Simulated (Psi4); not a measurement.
**GeH3Cl (chlorogermane) at MP3/def2-TZVP**

What is the vertical ionisation energy of GeH3Cl (chlorogermane) at MP3/def2-TZVP? Input form: a Python script.

Program for the calculation: Psi4 1.11.

1 further run of the same task is left out (set aside as unsound or not needed).

## 1. The system as given

GeH3Cl has 5 atoms, charge 0, and is taken as a singlet. As SMILES, `[Cl][GeH3]`. Geometry: relaxed at PBE0-D4/def2-TZVP.

Bond lengths: Cl1–Ge2 2.155 Å, Ge2–H3 1.532 Å, Ge2–H4 1.532 Å, Ge2–H5 1.532 Å. Angles: Cl1–Ge2–H3 107.1°, Cl1–Ge2–H4 107.1°, Cl1–Ge2–H5 107.1°, H3–Ge2–H4 111.7°, H3–Ge2–H5 111.7°, H4–Ge2–H5 111.7°.

## 2. The energy at MP3/def2-TZVP

The input, clgeh3.xyz:

```xyz
5
ClGeH3
Cl    -1.875800    -0.025100     0.641300
Ge     0.161800    -0.013900    -0.060600
H      0.160400     0.656200    -1.438100
H      0.619000    -1.473700    -0.140600
H      0.984500     0.782900     0.956700
```

The input, clgeh3.py:

```python
import psi4

psi4.set_memory('1600 MB')
psi4.set_num_threads(1)
psi4.core.set_output_file('run.log', False)

with open('clgeh3.xyz') as f:
    atoms = ''.join(f.readlines()[2:])
mol = psi4.geometry('0 1\n' + atoms + 'symmetry c1')

psi4.set_options({
    'basis': 'def2-TZVP',
    'puream': True,
    'e_convergence': 1e-09,
    'd_convergence': 1e-08,
    'scf_type': 'pk',
    'num_frozen_docc': 14,
    'mp_type': 'conv',
})

energy_value, wavefunction = psi4.energy('mp3', molecule=mol, return_wfn=True)
print(f'mp3 energy: {energy_value:.10f} Eh')
for k, v in sorted(psi4.core.scalar_variables().items()):
    print(f'{k:45s} {v:18.10f}')
```

The run is started by

```bash
$ python clgeh3.py
```

run.log:

```text
[...]
  Running in c1 symmetry.
[...]
  Nuclear repulsion =  176.393821920947829
[...]
  Multiplicity = 1
[...]
  Nalpha       = 26
  Nbeta        = 26
[...]
    Number of basis functions: 103
[...]
   @RHF iter   1: -2535.40232027022148   -2.76894e+00   2.64910e-02 ADIIS/DIIS
[...]
   @RHF iter  11: -2536.66235942331696   -2.18279e-11   9.17053e-09 DIIS
[...]
    Orbital Energies [Eh]
    ---------------------
    Doubly Occupied:
       1A   -405.269153     2A   -104.817083     3A    -52.176265
       4A    -46.264573     5A    -46.263562     6A    -46.263561
       7A    -10.546228     8A     -8.012903     9A     -8.011809
      10A     -8.011809    11A     -7.220861    12A     -5.198268
      13A     -5.195526    14A     -5.195526    15A     -1.674188
      16A     -1.671168    17A     -1.671168    18A     -1.666409
      19A     -1.666409    20A     -1.079329    21A     -0.740231
      22A     -0.518609    23A     -0.518598    24A     -0.506640
      25A     -0.443040    26A     -0.443035
[...]
  @RHF Final Energy: -2536.66235942331696
   => Energetics <=
    Nuclear Repulsion Energy =            176.3938219209478291
    One-Electron Energy =               -3884.0204580227637052
    Two-Electron Energy =                1170.9642766784995729
    Total Energy =                      -2536.6623594233165022
[...]
 Multipole Moments:
 ------------------------------------------------------------------------------------
     Multipole            Electronic (a.u.)      Nuclear  (a.u.)        Total (a.u.)
 ------------------------------------------------------------------------------------
 L = 1.  Multiply by 2.5417464519 to convert [e a0] to [Debye]
 Dipole X            :          2.4108992           -1.6106042            0.8002950
 Dipole Y            :          0.0131405           -0.0087801            0.0043604
 Dipole Z            :         -0.8307956            0.5550220           -0.2757736
 Magnitude           :                                                    0.8464881
[...]
	SCS-MP2 Total Energy (a.u.)        : -2537.09047649084368
	SOS-MP2 Total Energy (a.u.)        : -2537.08448680050060
[...]
	SOS-PI-MP2 Total Energy (a.u.)     : -2537.11695813720689
[...]
	MP2 Total Energy (a.u.)            : -2537.10245587152986
[...]
	SCS-MP3 Total Energy (a.u.)        : -2537.09606379603701
[...]
	MP3 Total Energy (a.u.)            : -2537.12480509230227
[...]
```

Run time: 16 s. Hardware: 1 thread of AMD EPYC 7R43 (Zen 3), shared host; peak memory 0.85 GiB.

## 3. The doublet cation, same level

The input, clgeh3.py:

```python
import psi4

psi4.set_memory('1600 MB')
psi4.set_num_threads(1)
psi4.core.set_output_file('psi4.out', False)

geom = psi4.geometry("""
1 2
Cl    -1.875800    -0.025100     0.641300
Ge     0.161800    -0.013900    -0.060600
H      0.160400     0.656200    -1.438100
H      0.619000    -1.473700    -0.140600
H      0.984500     0.782900     0.956700
symmetry c1
no_reorient
no_com
""")

psi4.set_options({
    'reference': 'uhf',
    'puream': True,
    'e_convergence': 1e-09,
    'd_convergence': 1e-08,
    'scf_type': 'pk',
    'num_frozen_docc': 14,
    'maxiter': 100,
    'mp_type': 'conv',
})

e_tot, wfn = psi4.energy("mp3/def2-TZVP", return_wfn=True)
print(f'total energy {e_tot:.8f} hartree = {e_tot * 27.211386:.5f} eV')
```

The run is started by

```bash
$ python clgeh3.py
```

psi4.out:

```text
[...]
  Running in c1 symmetry.
[...]
  Nuclear repulsion =  176.393821920947829
[...]
  Multiplicity = 2
[...]
  Nalpha       = 26
  Nbeta        = 25
[...]
    Number of basis functions: 103
[...]
   @UHF iter   1: -2534.99963101423009   -2.36625e+00   2.64996e-02 DIIS/ADIIS
[...]
   @UHF iter  18: -2536.27600794811451   -1.04592e-11   7.18359e-09 DIIS
[...]
   @S^2 Observed:                7.628999933E-01
[...]
    Orbital Energies [Eh]
    ---------------------
    Alpha Occupied:
       1A   -405.489419     2A   -105.206750     3A    -52.397826
       4A    -46.486531     5A    -46.484594     6A    -46.484406
       7A    -10.931905     8A     -8.417307     9A     -8.393845
      10A     -8.392666    11A     -7.442291    12A     -5.421535
      13A     -5.415631    14A     -5.415071    15A     -1.898879
      16A     -1.892930    17A     -1.892226    18A     -1.885230
      19A     -1.885211    20A     -1.466234    21A     -0.982034
      22A     -0.888704    23A     -0.815979    24A     -0.811175
      25A     -0.703850    26A     -0.689680
    Alpha Virtual:
[...]
  @UHF Final Energy: -2536.27600794811451
   => Energetics <=
    Nuclear Repulsion Energy =            176.3938219209478291
    One-Electron Energy =               -3870.1087025043107133
    Two-Electron Energy =                1157.4388726352485719
    Total Energy =                      -2536.2760079481145112
  UHF NO Occupations:
  HONO-2 :   24  A 1.9987174
  HONO-1 :   25  A 1.9955195
[...]
 Multipole Moments:
 ------------------------------------------------------------------------------------
     Multipole            Electronic (a.u.)      Nuclear  (a.u.)        Total (a.u.)
 ------------------------------------------------------------------------------------
 L = 1.  Multiply by 2.5417464519 to convert [e a0] to [Debye]
 Dipole X            :         45.7034704          -47.1431866           -1.4397162
 Dipole Y            :          1.6947354           -1.7122808           -0.0175455
 Dipole Z            :        -15.2348048           15.7620166            0.5272118
 Magnitude           :                                                    1.5333111
[...]
	SCS-MP2 Total Energy (a.u.)        : -2536.66789479054660
	SOS-MP2 Total Energy (a.u.)        : -2536.66325896629814
[...]
	SOS-PI-MP2 Total Energy (a.u.)     : -2536.69304750615856
[...]
	MP2 Total Energy (a.u.)            : -2536.67716643904396
[...]
	SCS-MP3 Total Energy (a.u.)        : -2536.67443117294306
[...]
	MP3 Total Energy (a.u.)            : -2536.70331196862935
[...]
```

On the terminal:

```text
total energy -2536.70331197 hartree = -69027.21299 eV
```

Run time: 32 s. Hardware: 1 thread of AMD EPYC 7R43 (Zen 3), shared host; peak memory 0.86 GiB.

## 4. Summary of results

Level: MP3/def2-TZVP, 14 core orbitals frozen.

| quantity | value |
| --- | --- |
| singlet GeH3Cl: total energy | -2537.12481 Eh |
| singlet GeH3Cl: HOMO energy (Hartree–Fock orbitals) | -12.06 eV |
| singlet GeH3Cl: LUMO energy (Hartree–Fock orbitals) | 3.08 eV |
| singlet GeH3Cl: HOMO–LUMO gap (Hartree–Fock orbitals) | 15.13 eV |
| singlet GeH3Cl: correlation energy (14 core orbitals frozen) | -462.4 mEh |
| doublet cation: total energy | -2536.70331 Eh |
| doublet cation: HOMO energy (Hartree–Fock orbitals) (highest over α and β) | -18.60 eV |
| doublet cation: LUMO energy (Hartree–Fock orbitals) (lowest over α and β) | -8.97 eV |
| doublet cation: correlation energy (14 core orbitals frozen) | -427.3 mEh |
| doublet cation: ⟨S²⟩ of the reference determinant | 0.763 |
| vertical ionisation energy (to the doublet cation) | 11.469 eV |

In words: Removing an electron at fixed nuclei costs 11.47 eV (1107 kJ/mol).
